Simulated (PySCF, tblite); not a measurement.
# C₅H₉AsO₂: infrared bands, NMR shifts, spin-spin couplings, electronic excitations and core binding energies in gas and solvents, part 2 of 3

tblite 0.8.0 and PySCF 2.14.0. Atoms count from 0. The steps go on from the part before.

**6. Spin-spin couplings: B3LYP/pcSseg-1+pcJ-1**

What the job is given:

```
{"job": {"kind": "j", "xc": "B3LYP", "basis": "pcJ-1"}, "charge": 0, "multiplicity": 1}
O      3.235360     0.144434     0.590297
C      2.172375     0.000842     0.043881
O      2.066683    -0.134271    -1.289931
C      0.843178    -0.008644     0.731394
C     -0.164951    -1.047311     0.228894
C     -1.580845    -0.565399     0.520331
C     -1.705497     0.852980    -0.018425
As    -0.042668     1.802393     0.488673
H      2.968650    -0.074097    -1.639355
H      1.050143    -0.117261     1.803198
H      0.034413    -2.029828     0.687122
H     -0.039353    -1.168916    -0.858530
H     -2.327778    -1.239906     0.068498
H     -1.763327    -0.569128     1.608812
H     -1.757335     0.856529    -1.118843
H     -2.583399     1.396838     0.359764
H     -0.421323     1.913056     1.964959
```

With the program's defaults for keys left out, this is: B3LYP/pcJ-1 As:pcSseg-1 indirect spin-spin coupling, non-relativistic, gas phase.

Standard output:

```text
coarse grid: 65840 points
cycle   1  E = -2581.9099699348  dE =  2.840e-01  |g| = 1.255e+00  |ddm| = 3.578e+00
cycle   2  E = -2581.4625220133  dE =  4.474e-01  |g| = 1.942e+00  |ddm| = 1.982e+00
cycle   3  E = -2582.0847048008  dE = -6.222e-01  |g| = 4.576e-01  |ddm| = 1.542e+00
cycle   4  E = -2582.1172411283  dE = -3.254e-02  |g| = 1.660e-01  |ddm| = 3.670e-01
cycle   5  E = -2582.1218334655  dE = -4.592e-03  |g| = 3.566e-02  |ddm| = 1.227e-01
cycle   6  E = -2582.1220393848  dE = -2.059e-04  |g| = 9.000e-03  |ddm| = 2.969e-02
cycle   7  E = -2582.1220540915  dE = -1.471e-05  |g| = 3.092e-03  |ddm| = 1.125e-02
cycle   8  E = -2582.1220565719  dE = -2.480e-06  |g| = 6.871e-04  |ddm| = 3.459e-03
final grid: 139880 points
cycle   9  E = -2582.1220563444  dE =  3.493e-08  |g| = 1.015e-03  |ddm| = 2.677e-03
cycle  10  E = -2582.1220559383  dE =  4.061e-07  |g| = 1.753e-03  |ddm| = 2.026e-03
cycle  11  E = -2582.1220565538  dE = -6.156e-07  |g| = 2.513e-04  |ddm| = 1.272e-03
cycle  12  E = -2582.1220565651  dE = -1.121e-08  |g| = 3.860e-05  |ddm| = 1.878e-04
cycle  13  E = -2582.1220565654  dE = -3.206e-10  |g| = 8.447e-06  |ddm| = 4.042e-05
converged SCF energy = -2582.1220565654

Indirect spin-spin couplings (Hz)
  i      j    bonds     total        FC       PSO       DSO        SD
  0 O    1 C    1     30.194    16.528    13.792    -0.127         -
  0 O    3 C    2     -2.153    -3.205     1.052     0.000         -
  0 O    4 C    3     -0.604    -0.596    -0.040     0.032         -
  0 O    5 C    4     -0.279    -0.208    -0.110     0.038         -
  0 O    8 H    3      1.597    -0.779     2.414    -0.038         -
  0 O    9 H    3     -0.851    -1.242     0.478    -0.087         -
  0 O   11 H    4      0.300     0.152    -0.013     0.162         -
  0 O   12 H    5     -0.330    -0.340    -0.153     0.163         -
  1 C    2 O    1     32.545    26.023     6.694    -0.172         -
  1 C    3 C    1     64.694    66.415    -2.165     0.444         -
  1 C    4 C    2     -0.823    -0.770    -0.160     0.107         -
  1 C    5 C    3      4.625     4.581     0.063    -0.019         -
  1 C    6 C    3      1.091     1.135    -0.007    -0.037         -
  1 C    8 H    2     -5.920    -4.447    -1.218    -0.255         -
  1 C    9 H    2     -4.786    -4.538    -0.681     0.433         -
  1 C   10 H    3      0.585     0.463    -0.050     0.172         -
  1 C   11 H    3      5.749     5.756    -0.406     0.399         -
  1 C   12 H    4      0.783     0.768     0.216    -0.201         -
  1 C   13 H    4     -0.333    -0.359     0.170    -0.145         -
  1 C   14 H    4     -0.184    -0.100    -0.019    -0.065         -
  1 C   15 H    4     -0.442    -0.301     0.224    -0.365         -
  1 C   16 H    3      4.031     4.285     0.046    -0.301         -
  2 O    3 C    2    -18.936   -19.326     0.434    -0.043         -
  2 O    4 C    3     -1.592    -1.691     0.139    -0.040         -
  2 O    8 H    1    -76.269   -65.757   -10.091    -0.421         -
  2 O    9 H    3     -5.187    -5.264    -0.145     0.222         -
  2 O   11 H    4      0.215     0.208     0.363    -0.356         -
  2 O   12 H    5     -0.159    -0.185    -0.041     0.066         -
  2 O   13 H    5     -0.758    -0.796    -0.096     0.134         -
  2 O   16 H    4      0.152    -0.027    -0.130     0.309         -
  3 C    4 C    1     33.662    34.119    -0.809     0.352         -
  3 C    5 C    2      2.518     2.717    -0.305     0.106         -
  3 C    6 C    2      1.746     1.675     0.012     0.058         -
  3 C    8 H    3      7.070     7.089     0.549    -0.568         -
  3 C    9 H    1    148.580   146.571     0.450     1.559         -
  3 C   10 H    2     -0.760    -0.924    -0.047     0.211         -
  3 C   11 H    2     -4.573    -4.767    -0.121     0.314         -
  3 C   12 H    3     12.956    12.898     0.315    -0.257         -
  3 C   13 H    3      2.263     2.125    -0.142     0.280         -
  3 C   14 H    3     -0.431    -0.417     0.056    -0.070         -
  3 C   15 H    3      3.822     3.950     0.253    -0.380         -
  3 C   16 H    2     -0.889    -0.846    -0.164     0.122         -
  4 C    5 C    1     36.533    36.870    -0.610     0.273         -
  4 C    6 C    2      2.012     2.227    -0.308     0.093         -
  4 C    8 H    4      0.684     0.665     0.440    -0.420         -
  4 C    9 H    2     -1.754    -1.877    -0.020     0.144         -
  4 C   10 H    1    136.469   134.668     0.759     1.041         -
  4 C   11 H    1    135.626   133.888     0.569     1.169         -
  4 C   12 H    2     -0.324    -0.390     0.067    -0.001         -
  4 C   13 H    2     -4.318    -4.375    -0.008     0.065         -
  4 C   14 H    3      0.893     0.847    -0.102     0.149         -
  4 C   15 H    3     11.684    11.673     0.359    -0.348         -
  4 C   16 H    3      0.075     0.195     0.068    -0.188         -
  5 C    6 C    1     33.560    34.043    -0.780     0.297         -
  5 C    9 H    3     -0.136    -0.173    -0.040     0.077         -
  5 C   10 H    2     -0.864    -0.932     0.084    -0.015         -
  5 C   11 H    2     -4.332    -4.388    -0.033     0.089         -
  5 C   12 H    1    135.360   133.574     0.825     0.961         -
  5 C   13 H    1    133.585   131.730     0.802     1.053         -
  5 C   14 H    2     -2.333    -2.454     0.059     0.062         -
  5 C   15 H    2     -1.665    -1.803     0.140    -0.003         -
  5 C   16 H    3      0.989     1.001    -0.133     0.122         -
  6 C    9 H    3      0.173     0.218     0.188    -0.233         -
  6 C   10 H    3     13.394    13.337     0.373    -0.317         -
  6 C   11 H    3      2.295     2.176    -0.135     0.253         -
  6 C   12 H    2     -2.029    -2.214     0.143     0.042         -
  6 C   13 H    2     -3.285    -3.430     0.009     0.135         -
  6 C   14 H    1    140.694   138.521     0.924     1.249         -
  6 C   15 H    1    144.629   142.523     0.909     1.197         -
  6 C   16 H    2     -1.252    -1.145    -0.075    -0.031         -
  8 H    9 H    4      2.355     2.388     2.238    -2.270         -
  8 H   15 H    6     -0.350     0.002     1.244    -1.595         -
  8 H   16 H    5     -1.212    -0.245     1.307    -2.274         -
  9 H   10 H    3      8.791     8.421    -0.429     0.800         -
  9 H   11 H    3     14.083    13.812     2.243    -1.972         -
  9 H   12 H    4     -0.575    -0.647     1.370    -1.298         -
  9 H   13 H    4      0.156    -0.236    -0.968     1.359         -
  9 H   14 H    4     -0.815    -0.346     1.442    -1.911         -
  9 H   15 H    4     -0.572    -0.114     0.934    -1.392         -
  9 H   16 H    3     12.334    11.255    -1.322     2.401         -
 10 H   11 H    2    -14.449   -14.907     1.781    -1.323         -
 10 H   12 H    3      1.533     1.446     0.362    -0.275         -
 10 H   13 H    3      5.694     5.508     0.019     0.166         -
 10 H   14 H    4     -0.292    -0.376     1.423    -1.339         -
 10 H   15 H    4      1.462     1.444     1.656    -1.639         -
 10 H   16 H    4     -0.421    -0.289     0.761    -0.893         -
 11 H   12 H    3      5.773     5.587    -0.097     0.283         -
 11 H   13 H    3     16.330    16.154     2.437    -2.261         -
 11 H   14 H    4      0.177    -0.287    -1.335     1.799         -
 11 H   15 H    4     -0.247    -0.279     1.428    -1.396         -
 11 H   16 H    4     -1.293    -0.286     1.222    -2.229         -
 12 H   13 H    2    -13.824   -14.262     2.089    -1.650         -
 12 H   14 H    3      6.618     6.294     0.021     0.304         -
 12 H   15 H    3      1.565     1.318     0.757    -0.510         -
 12 H   16 H    4     -0.427    -0.307     1.124    -1.244         -
 13 H   14 H    3     14.894    14.673     2.490    -2.268         -
 13 H   15 H    3      6.630     6.223    -0.037     0.444         -
 13 H   16 H    4      0.649    -0.254    -1.195     2.098         -
 14 H   15 H    2    -13.361   -14.436     2.321    -1.246         -
 14 H   16 H    3     13.384    15.072     1.563    -3.250         -
 15 H   16 H    3      6.288     5.798    -0.437     0.927         -
```

Run time: 93 s. Hardware: 1 thread of Arm Neoverse V2, shared host; peak memory 1.5 GiB.

A choice of the couplings up to four bonds, sorted by the number of bonds; isotopes 13C, 1H, 17O:

| pair | bonds | J (Hz) | Fermi contact (Hz) | dihedral (°) |
| --- | --- | --- | --- | --- |
| C3–H9 | 1 | 148.6 | 146.6 | – |
| C6–H15 | 1 | 144.6 | 142.5 | – |
| C6–H14 | 1 | 140.7 | 138.5 | – |
| C4–H10 | 1 | 136.5 | 134.7 | – |
| C4–H11 | 1 | 135.6 | 133.9 | – |
| C5–H12 | 1 | 135.4 | 133.6 | – |
| C5–H13 | 1 | 133.6 | 131.7 | – |
| O2–H8 | 1 | -76.3 | -65.8 | – |
| C1–C3 | 1 | 64.7 | 66.4 | – |
| O2–C3 | 2 | -18.9 | -19.3 | – |
| H10–H11 | 2 | -14.4 | -14.9 | – |
| H12–H13 | 2 | -13.8 | -14.3 | – |
| H14–H15 | 2 | -13.4 | -14.4 | – |
| C1–H8 | 2 | -5.9 | -4.4 | – |
| C1–H9 | 2 | -4.8 | -4.5 | – |
| C3–H11 | 2 | -4.6 | -4.8 | – |
| C5–H11 | 2 | -4.3 | -4.4 | – |
| C4–H13 | 2 | -4.3 | -4.4 | – |
| H11–H13 | 3 | 16.3 | 16.2 | 172 |
| H13–H14 | 3 | 14.9 | 14.7 | -167 |
| H9–H11 | 3 | 14.1 | 13.8 | -158 |
| C6–H10 | 3 | 13.4 | 13.3 | 174 |
| H14–H16 | 3 | 13.4 | 15.1 | 168 |
| C3–H12 | 3 | 13.0 | 12.9 | 174 |
| H9–H16 | 3 | 12.3 | 11.3 | -19 |
| C4–H15 | 3 | 11.7 | 11.7 | -165 |
| H9–H10 | 3 | 8.8 | 8.4 | -40 |
| H8–H9 | 4 | 2.4 | 2.4 | – |
| H10–H15 | 4 | 1.5 | 1.4 | – |
| H11–H16 | 4 | -1.3 | -0.3 | – |

The spin-dipole term was not solved, so all couplings lack that part.

The response was solved for the nuclei of C, H alone, so couplings that need other nuclei can be missing.

Quadrupole couplings from the field gradients of the same density:

| atom | isotope | eQq/h (MHz) | η |
| --- | --- | --- | --- |
| As7 | 75As | -210.1 | 0.31 |
| O0 | 17O | 9.549 | 0.15 |
| O2 | 17O | -9.444 | 0.54 |

Joined with the shifts from before (PBE0/pcSseg-1, unscaled), the couplings predict the line list below for 400 MHz. Couplings to quadrupolar nuclei are left out.

¹H NMR δ 5.39 (br s, 1H), 3.75 (m, 1H), 2.87 (ddd, J = 14.1, 12.3, 8.8 Hz, 1H), 2.28 (m, 1H), 2.23 (m, 1H), 1.85 (m, 1H), 1.76 (m, 1H), 1.50 (m, 1H), 1.47 (m, 1H).

**7. Excited states and response: CAM-B3LYP/def2-SVPD**

The job, as its differences from that of step 6:

```diff
@@ -1,2 +1,2 @@
-{"job": {"kind": "j", "xc": "B3LYP", "basis": "pcJ-1"}, "charge": 0, "multiplicity": 1}
+{"job": {"kind": "uv", "xc": "CAM-B3LYP", "basis": "def2-SVPD", "ip": true, "dynamic": true}, "charge": 0, "multiplicity": 1}
 O      3.235360     0.144434     0.590297
```

Method: TDDFT CAM-B3LYP/def2-SVPD, vertical, gas phase, core orbitals frozen in the response.

Standard output:

```text
coarse grid: 65840 points
cycle   1  E = -2581.5727325229  dE =  5.698e-01  |g| = 9.450e-01  |ddm| = 6.305e+00
cycle   2  E = -2581.4039637649  dE =  1.688e-01  |g| = 1.388e+00  |ddm| = 2.661e+00
cycle   3  E = -2581.7415560754  dE = -3.376e-01  |g| = 1.809e-01  |ddm| = 1.671e+00
cycle   4  E = -2581.7468313071  dE = -5.275e-03  |g| = 7.276e-02  |ddm| = 2.590e-01
cycle   5  E = -2581.7478074286  dE = -9.761e-04  |g| = 1.271e-02  |ddm| = 9.320e-02
cycle   6  E = -2581.7478383586  dE = -3.093e-05  |g| = 4.721e-03  |ddm| = 2.744e-02
cycle   7  E = -2581.7478436610  dE = -5.302e-06  |g| = 1.256e-03  |ddm| = 1.075e-02
final grid: 139880 points
cycle   8  E = -2581.7478406037  dE = -1.430e-07  |g| = 1.394e-03  |ddm| = 1.057e-02
cycle   9  E = -2581.7478402729  dE =  3.308e-07  |g| = 1.933e-03  |ddm| = 4.678e-03
cycle  10  E = -2581.7478410923  dE = -8.195e-07  |g| = 2.133e-04  |ddm| = 2.542e-03
cycle  11  E = -2581.7478411020  dE = -9.640e-09  |g| = 6.329e-05  |ddm| = 3.100e-04
cycle  12  E = -2581.7478411032  dE = -1.223e-09  |g| = 2.231e-05  |ddm| = 2.125e-04
cycle  13  E = -2581.7478411033  dE = -1.214e-10  |g| = 6.919e-06  |ddm| = 6.270e-05
converged SCF energy = -2581.7478411033

Static polarisability (au): isotropic 94.784, principal 82.871 93.662 107.819

Singlet excitations
state   eV       nm        f      main configurations
  1   5.7634    215.1   0.00457   H-1->L 0.58, H-1->L+2 0.19, H-1->L+6 0.08
  2   5.9474    208.5   0.08243   H->L 0.93
  3   6.3568    195.0   0.04242   H->L+1 0.73, H->L+3 0.12
  4   6.7797    182.9   0.03203   H->L+2 0.64, H->L+3 0.21
  5   7.3115    169.6   0.07892   H-1->L+1 0.44, H-1->L+2 0.19, H-1->L 0.16
  6   7.5099    165.1   0.06307   H->L+3 0.27, H->L+6 0.13, H->L+1 0.13
  7   7.6444    162.2   0.01407   H-2->L 0.34, H->L+3 0.11, H-1->L+2 0.11
  8   7.6556    162.0   0.02494   H->L+3 0.18, H-2->L+1 0.15, H-1->L+1 0.13
  9   7.8225    158.5   0.04215   H->L+6 0.39, H-2->L+1 0.14, H-3->L 0.13
 10   7.9141    156.7   0.06978   H->L+5 0.17, H-1->L+3 0.16, H-2->L+1 0.12

Triplet excitations (Tamm-Dancoff, eV): 4.9845 5.2705 5.4413 6.0718
Vertical ionisation energy (delta-SCF) = 9.3100 eV
```

Wall time 4.3 min (1 thread of Arm Neoverse V2, shared host); peak memory 1.5 GiB.

The orbitals next to the gap, with their largest atomic shares:

| orbital | eV | atoms |
| --- | --- | --- |
| HOMO−3 | -10.67 | As7 25 %, H16 20 %, C6 13 % |
| HOMO−2 | -10.12 | As7 21 %, C6 20 %, O0 15 % |
| HOMO−1 | -9.46 | O0 57 %, C3 10 %, O2 9 % |
| HOMO | -8.52 | As7 60 %, C3 10 %, C6 9 % |
| LUMO | 0.66 | As7 31 %, C1 20 %, O0 13 % |
| LUMO+1 | 0.83 | As7 20 %, O2 14 %, H16 9 % |
| LUMO+2 | 1.31 | C1 15 %, O2 15 %, As7 14 % |

With each of the 10 states as a Gaussian band of 0.4 eV half-width at 1/e, the curve within the window shown has maxima at 205 nm (ε 4,200), 163 nm (ε 8,700) L/(mol cm). Beyond the last state computed it falls off for lack of states. The curve at chosen wavelengths:

| nm | ε (L/mol/cm) |
| --- | --- |
| 151 | 2618 |
| 155 | 5545 |
| 158 | 7449 |
| 162 | 8645 |
| 165 | 8468 |
| 169 | 7106 |
| 172 | 5646 |
| 176 | 3878 |
| 179 | 3026 |
| 183 | 2553 |
| 187 | 2583 |
| 190 | 2791 |
| 194 | 3211 |
| 197 | 3579 |
| 201 | 4023 |
| 204 | 4215 |
| 208 | 4147 |
| 212 | 3673 |
| 215 | 3116 |
| 219 | 2272 |
| 222 | 1672 |
| 226 | 1020 |
| 229 | 663 |
| 233 | 348 |
| 236 | 204 |
| 240 | 95 |

Ground-state properties from the same run:

| property | computed |
| --- | --- |
| dipole moment (D) | 2.90 |
| polarisability (Å³) | 14.05 |
| HOMO–LUMO gap (eV) | 9.18 |
| −ε(HOMO) (eV) | 8.52 |
| C6 with itself (au) | 3587 |

**8. Nuclear shieldings: CAM-B3LYP/pcSseg-1**

The job, as its differences from that of step 7:

```diff
@@ -1,2 +1,2 @@
-{"job": {"kind": "uv", "xc": "CAM-B3LYP", "basis": "def2-SVPD", "ip": true, "dynamic": true}, "charge": 0, "multiplicity": 1}
+{"job": {"kind": "nmr", "xc": "CAM-B3LYP", "basis": "pcSseg-1", "pop": false}, "charge": 0, "multiplicity": 1}
 O      3.235360     0.144434     0.590297
```

With the program's defaults for keys left out, this is: GIAO CAM-B3LYP/pcSseg-1 NMR shielding, non-relativistic, gas phase.

Standard output:

```text
coarse grid: 65840 points
cycle   1  E = -2581.7973156706  dE =  5.385e-01  |g| = 1.192e+00  |ddm| = 3.808e+00
cycle   2  E = -2581.6266671549  dE =  1.706e-01  |g| = 1.511e+00  |ddm| = 1.606e+00
cycle   3  E = -2581.9798209991  dE = -3.532e-01  |g| = 2.661e-01  |ddm| = 1.091e+00
cycle   4  E = -2581.9903310554  dE = -1.051e-02  |g| = 9.979e-02  |ddm| = 2.090e-01
cycle   5  E = -2581.9919018459  dE = -1.571e-03  |g| = 1.794e-02  |ddm| = 6.679e-02
cycle   6  E = -2581.9919549749  dE = -5.313e-05  |g| = 5.904e-03  |ddm| = 1.461e-02
cycle   7  E = -2581.9919609511  dE = -5.976e-06  |g| = 1.538e-03  |ddm| = 6.176e-03
final grid: 139880 points
cycle   8  E = -2581.9919591725  dE = -5.494e-08  |g| = 1.823e-03  |ddm| = 3.668e-03
cycle   9  E = -2581.9919585994  dE =  5.732e-07  |g| = 2.597e-03  |ddm| = 3.181e-03
cycle  10  E = -2581.9919598758  dE = -1.276e-06  |g| = 2.740e-04  |ddm| = 1.850e-03
cycle  11  E = -2581.9919598903  dE = -1.449e-08  |g| = 6.372e-05  |ddm| = 2.193e-04
cycle  12  E = -2581.9919598915  dE = -1.137e-09  |g| = 2.466e-05  |ddm| = 1.064e-04
cycle  13  E = -2581.9919598917  dE = -1.914e-10  |g| = 9.289e-06  |ddm| = 4.064e-05
converged SCF energy = -2581.9919598917

GIAO shielding tensors (ppm)
atom      isotropic    diamagn.    paramagn.     s11        s22        s33       span
  0 O     -110.528     399.586    -510.114   -352.780   -222.505    243.702    596.482
  1 C       -0.333     247.803    -248.136   -109.858     33.096     75.764    185.622
  2 O      130.465     391.122    -260.657    -16.616    149.983    258.030    274.646
  3 C      141.121     247.950    -106.829    118.751    136.971    167.641     48.890
  4 C      146.757     245.437     -98.679    118.866    159.190    162.215     43.349
  5 C      145.702     245.934    -100.233    116.821    153.693    166.592     49.771
  6 C      155.623     247.943     -92.319    129.578    160.240    177.052     47.474
  7 As    1357.413    2872.471   -1515.058   1027.000   1494.327   1550.912    523.912
  8 H       25.890      28.920      -3.030     20.068     22.811     34.791     14.723
  9 H       28.555      31.661      -3.106     24.826     25.852     34.987     10.161
 10 H       29.171      29.538      -0.367     23.878     27.338     36.297     12.419
 11 H       29.600      30.330      -0.730     24.419     28.897     35.485     11.066
 12 H       29.137      28.629       0.508     23.538     26.468     37.404     13.865
 13 H       29.873      30.252      -0.379     25.575     27.160     36.885     11.310
 14 H       29.920      29.718       0.202     24.750     27.383     37.627     12.876
 15 H       29.581      28.669       0.912     24.317     26.584     37.843     13.526
 16 H       27.671      29.924      -2.253     21.333     23.463     38.218     16.885
```

Run time: 38 s. Hardware: 1 thread of Arm Neoverse V2, shared host; peak memory 1.2 GiB.

In short: δ C1 182.8, C3 41.3, C5 36.7, C4 35.7, H8 5.44, H16 3.66 ppm.

(Part 2 of 3 ends here.)
